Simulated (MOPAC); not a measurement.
# SiH3SeBr (SMILES [SeH][SiH2]Br) at PM6, part 2 of 2

MOPAC 23.2.5.

**3. The doublet cation: a single-point energy at PM6**

Contents of job.mop:

```
PM6 UHF CHARGE=1 DOUBLET DISP 1SCF AUX(PRECISION=9) THREADS=1
PM6 energy

Se -1.295581 1 -1.325212 1 -0.167244 1
Si 0.378967 1 0.112465 1 0.297603 1
Br -0.138245 1 2.283544 1 0.459625 1
H -1.109340 1 -1.002425 1 -1.595471 1
H 1.408421 1 0.063082 1 -0.773161 1
H 0.998136 1 -0.250353 1 1.597020 1
```

On the command line:

```console
$ mopac job.mop
```

job.out:

```text
MOPAC v23.2.5
PM6 CALCULATION RESULTS

 *  PM6        - The PM6 Hamiltonian to be used
 *  DOUBLET    - SPIN STATE DEFINED AS A DOUBLET
 *  UHF        - UNRESTRICTED HARTREE-FOCK CALCULATION
 *
 *
 *
 *                 CHARGE ON SYSTEM = +1
 *
 *
 *
 *  1SCF       - DO 1 SCF AND THEN STOP
 *  THREADS=1  - MULTI-THREADING NOT USED
 *  AUX        - OUTPUT AUXILIARY INFORMATION
 *  DISP       - PRINT DISPERSION AND HYDROGEN BOND ENERGIES
PM6 UHF CHARGE=1 DOUBLET DISP 1SCF AUX(PRECISION=9) THREADS=1
 PM6 energy

   ATOM   CHEMICAL          X               Y               Z
  NUMBER   SYMBOL      (ANGSTROMS)     (ANGSTROMS)     (ANGSTROMS)

     1      Se         -1.29558100  *  -1.32521200  *  -0.16724400  *
     2      Si          0.37896700  *   0.11246500  *   0.29760300  *
     3      Br         -0.13824500  *   2.28354400  *   0.45962500  *
     4       H         -1.10934000  *  -1.00242500  *  -1.59547100  *
     5       H          1.40842100  *   0.06308200  *  -0.77316100  *
     6       H          0.99813600  *  -0.25035300  *   1.59702000  *

          CARTESIAN COORDINATES

    NO.       ATOM           X           Y           Z

     1        Se         -1.2956     -1.3252     -0.1672
     2        Si          0.3790      0.1125      0.2976
     3        Br         -0.1382      2.2835      0.4596
     4         H         -1.1093     -1.0024     -1.5955
     5         H          1.4084      0.0631     -0.7732
     6         H          0.9981     -0.2504      1.5970

           Empirical Formula: H3 Se Si Br  =     6 atoms

      MOLECULAR POINT GROUP   :   C1

 DOUBLET STATE CALCULATION

          UHF CALCULATION, NO. OF ALPHA ELECTRONS =   10
                           NO. OF BETA  ELECTRONS =    9

 -------------------------------------------------------------------------------
 PM6 UHF CHARGE=1 DOUBLET DISP 1SCF AUX(PRECISION=9) THREADS=1
 PM6 energy

     1SCF WAS SPECIFIED, SO BFGS WAS NOT USED
     SCF FIELD WAS ACHIEVED

                              PM6 CALCULATION

          FINAL HEAT OF FORMATION =        182.28199 KCAL/MOL =     762.66785 KJ/MOL

          TOTAL ENERGY            =     -10965.11643 KCAL/MOL = ELECTRONIC ENERGY + CORE-CORE REPULSION
          ENERGY OF ATOMS         =      11147.39842 KCAL/MOL
                              SUM =        182.28199 KCAL/MOL
          DISPERSION ENERGY       =          0.00000 KCAL/MOL
                              SUM =        182.28199 KCAL/MOL = FINAL HEAT OF FORMATION

          TOTAL ENERGY            =       -475.49245 EV
          ELECTRONIC ENERGY       =      -1100.77271 EV
          CORE-CORE REPULSION     =        625.28026 EV
          COSMO AREA              =        128.12 SQUARE ANGSTROMS
          COSMO VOLUME            =        120.32 CUBIC ANGSTROMS

          IONIZATION POTENTIAL    =         14.527321 EV
          ALPHA SOMO LUMO (EV)    =        -14.562 -6.221
          BETA  SOMO LUMO (EV)    =        -14.527 -8.915
          NO. OF ALPHA ELECTRONS  =         10
          NO. OF BETA  ELECTRONS  =          9
          MOLECULAR WEIGHT        =        189.9732         POINT GROUP:  C1

          MOLECULAR DIMENSIONS (Angstroms)

            Atom       Atom       Distance
            H     4   Br     3     3.99550
            H     4    H     6     2.74056
           Se     1    H     5     2.70771

          SCF CALCULATIONS        =          1

          WALL-CLOCK TIME         =      0.023 SECONDS
          COMPUTATION TIME        =      0.020 SECONDS

   ATOM   CHEMICAL          X               Y               Z
  NUMBER   SYMBOL      (ANGSTROMS)     (ANGSTROMS)     (ANGSTROMS)

     1      Se         -1.29558100  *  -1.32521200  *  -0.16724400  *
     2      Si          0.37896700  *   0.11246500  *   0.29760300  *
     3      Br         -0.13824500  *   2.28354400  *   0.45962500  *
     4       H         -1.10934000  *  -1.00242500  *  -1.59547100  *
     5       H          1.40842100  *   0.06308200  *  -0.77316100  *
     6       H          0.99813600  *  -0.25035300  *   1.59702000  *

                             CARTESIAN COORDINATES

   1   Se       -1.295581000    -1.325212000    -0.167244000
   2   Si        0.378967000     0.112465000     0.297603000
   3   Br       -0.138245000     2.283544000     0.459625000
   4    H       -1.109340000    -1.002425000    -1.595471000
   5    H        1.408421000     0.063082000    -0.773161000
   6    H        0.998136000    -0.250353000     1.597020000

           Empirical Formula: H3 Se Si Br  =     6 atoms

      MOLECULAR POINT GROUP   :   C1

          ALPHA EIGENVALUES
 -31.45619 -27.68009 -23.26980 -19.99246 -17.26206 -16.80822 -16.51540 -15.56813
 -14.78395 -14.56248  -6.22072  -5.12029  -4.33083  -3.71643  -3.43276  -3.32067
  -3.25707  -2.91341  -0.52865  -0.00953 108.97963 109.11157 109.12932 109.56113
 109.56250

           BETA EIGENVALUES
 -31.11985 -25.26224 -22.82987 -19.44516 -16.68716 -16.44583 -15.83753 -14.62706
 -14.52732  -8.91537  -5.98136  -4.90748  -4.36095  -3.65343  -3.42459  -3.28194
  -3.22512  -2.87504  -0.52418  -0.01320 109.26385 109.32480 109.34745 109.59232
 109.59345

              NET ATOMIC CHARGES AND DIPOLE CONTRIBUTIONS

  ATOM NO.   TYPE          CHARGE      No. of ELECS.   s-Pop       p-Pop       d-Pop
    1         Se           0.545878        5.4541     1.98988     3.46424
    2         Si           0.471103        3.5289     1.19383     1.76552     0.56955
    3         Br          -0.126145        7.1261     1.96024     5.16194     0.00396
    4          H           0.128981        0.8710     0.87102
    5          H          -0.011621        1.0116     1.01162
    6          H          -0.008196        1.0082     1.00820
 DIPOLE           X         Y         Z       TOTAL
 POINT-CHG.    -0.697    -7.236    -1.838     7.498
 HYBRID        -0.661     0.714    -0.416     1.058
 SUM           -1.358    -6.522    -2.254     7.033

          ATOMIC ORBITAL ELECTRON POPULATIONS

     Atom    s        px        py        pz      x^2-y^2     xz        z^2       yz        xy
    1 Se   1.98988   1.18551   1.12039   1.15834
    2 Si   1.19383   0.56974   0.47103   0.72475   0.08120   0.18976   0.10667   0.08069   0.11123
    3 Br   1.96024   1.86053   1.39634   1.90507   0.00143   0.00012   0.00054   0.00084   0.00104
    4  H   0.87102
    5  H   1.01162
    6  H   1.00820

                    (SZ)    =    0.500000
                    (S**2)  =    0.759636

          ATOMIC ORBITAL SPIN POPULATIONS

    Atom   Total    s     px     py     pz   x^2-y^2  xz     z^2    yz     xy
         Atomic
    1 Se  1.0396  0.001  0.447  0.530  0.062
    2 Si -0.0590 -0.009 -0.036 -0.025 -0.003  0.022 -0.001  0.000 -0.000 -0.007
    3 Br  0.0720 -0.001  0.004  0.066  0.003 -0.000  0.000 -0.000 -0.000  0.000
    4  H -0.0596 -0.060
    5  H  0.0073  0.007
    6  H -0.0003 -0.000

 *                    *
 * JOB ENDED NORMALLY *
 *                    *

 TOTAL JOB TIME:             0.03 SECONDS

 == MOPAC DONE ==
```

Wall time 0.04 s (1 thread of Arm Neoverse N1, shared host).

**4. Results**

The summary covers parts 1 to 2.

At PM6:

```
                                          quantity           value
                     run 2, PM6: heat of formation  -29.6 kcal/mol
            run 2, PM6: lowest harmonic wavenumber        112 cm⁻¹
           run 2, PM6: highest harmonic wavenumber       2453 cm⁻¹
                     run 2, PM6: zero-point energy     66.5 kJ/mol
                      doublet cation: total energy    -17.47403 Eh
        doublet cation: HOMO energy (over α and β)       -14.53 eV
        doublet cation: LUMO energy (over α and β)        -8.91 eV
                 doublet cation: heat of formation  182.3 kcal/mol
                              doublet cation: ⟨S²⟩           0.760
vertical ionisation energy (to the doublet cation)        9.188 eV
```

What this shows: Removing an electron at fixed nuclei costs 9.19 eV (887 kJ/mol). All 12 modes (run 2, PM6) are real, so the shape is a minimum at this level.
